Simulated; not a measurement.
C₂H₈BFSi, SMILES CCB(F)[SiH3], a geometry optimisation

Program: the Python package of the program (0.2.0).

Script `opt_c2h8bfsi.py`:
```python
import dft as az
import numpy as np


def main() -> None:
    geometry_ang = [
        ('C', (-1.3786, 1.2435, 0.3379)),
        ('C', (0.0586, 0.9604, 0.3029)),
        ('B', (0.3485, -0.1955, -0.7568)),
        ('F', (0.1788, 0.0126, -2.1507)),
        ('Si', (1.1482, -1.8869, -0.1652)),
        ('H', (-1.6177, 2.1113, 1.0631)),
        ('H', (-1.9893, 0.3958, 0.6265)),
        ('H', (-1.727, 1.656, -0.6795)),
        ('H', (0.6395, 1.8872, 0.0599)),
        ('H', (0.3857, 0.651, 1.3434)),
        ('H', (1.3308, -2.7664, -1.2828)),
        ('H', (0.2515, -2.5068, 0.8302)),
        ('H', (2.3914, -1.5969, 0.4858)),
    ]
    geometry = az.Crystal.molecule()
    for symbol, xyz in geometry_ang:
        geometry = geometry.atom(symbol, xyz)

    calculation = (
        geometry.calculation()
        .basis(gaussian='6-31G*')
        .functional('b3lyp', dispersion='d3bj')
    )
    symbols = [site.symbol for site in geometry.cartesian_sites]
    start = np.array([site.position_ang for site in geometry.cartesian_sites], dtype=float)
    data = calculation.relax(force_tolerance=0.02).run(threads=1).report
    end = np.array(data['positions_ang'])

    print('reference energy %16.6f eV' % data['reference_energy_ev'])
    print('total energy     %16.6f eV' % data['free_energy_ev'])
    print('occupied orbitals outside the frozen core (up, down):', data['n_occupied'], ' frozen:', data['n_frozen'], ' virtual:', data['n_virtual'])

    print('final positions (A) and the move of each atom')
    for symbol, xyz, old in zip(symbols, end, start):
        print(f'{symbol:2s} {xyz[0]:10.5f} {xyz[1]:10.5f} {xyz[2]:10.5f}   {np.linalg.norm(xyz - old):7.4f}')

    charges = data['charge_distribution']
    dipole = np.array(charges['dipole_moment_e_ang']) * 4.803205
    print('dipole (D): {:.3f} {:.3f} {:.3f}, length {:.3f}'.format(*dipole, np.linalg.norm(dipole)))
    print('atom  Mulliken   Lowdin')
    for symbol, m, l in zip(symbols, charges['mulliken_charges_e'], charges['lowdin_charges_e']):
        print(f'{symbol:4s} {m:9.3f} {l:8.3f}')


if __name__ == '__main__':
    main()
```

```console
$ python opt_c2h8bfsi.py
reference energy    -13476.759045 eV
total energy        -13477.179523 eV
occupied orbitals outside the frozen core (up, down): [24, 24]  frozen: 0  virtual: [71, 71]
final positions (A) and the move of each atom
C    -1.33957    1.70388    0.14458    0.5008
C    -0.13025    0.79896    0.41727    0.2735
B    -0.07881   -0.54811   -0.38248    0.6686
F    -1.07264   -0.83763   -1.22926    1.7715
Si    1.42220   -1.93065   -0.23724    0.2867
H    -1.30329    2.61958    0.74486    0.6771
H    -2.27847    1.18910    0.37583    0.8808
H    -1.38410    1.99691   -0.90997    0.5356
H     0.81420    1.33564    0.22502    0.6017
H    -0.06274    0.54640    1.48922    0.4830
H     2.07272   -2.14497   -1.56328    1.0076
H     0.88206   -3.24741    0.21110    1.1530
H     2.47908   -1.51642    0.72905    0.2708
dipole (D): -0.065 1.080 0.632, length 1.253
atom  Mulliken   Lowdin
C       -0.443   -0.302
C       -0.428   -0.283
B        0.401   -0.303
F       -0.220    0.183
Si       0.100    0.218
H        0.143    0.111
H        0.152    0.119
H        0.151    0.119
H        0.160    0.155
H        0.160    0.155
H       -0.055   -0.054
H       -0.056   -0.054
H       -0.064   -0.064
```

Reading the output:
- Total energies depend on the basis set; only differences at equal settings carry meaning.
- The end point is the stationary point reached from this start; no frequency run checks that it is a minimum, and the basis set is modest.
- The Löwdin charges here are taken after orthogonalising the functions within each atom; they differ from plain Löwdin charges, and their signs can be unphysical.
- Total less reference energy is the dispersion correction.
- b3lyp holds the VWN-RPA fit, as in Gaussian; the form of ORCA and Turbomole is b3lyp5.
- Run time: 2.7 min on 1 thread of Arm Neoverse V1 (shared host), peak memory 0.28 GiB.

(Lines on the test bed's own set-up are left out of the output.)
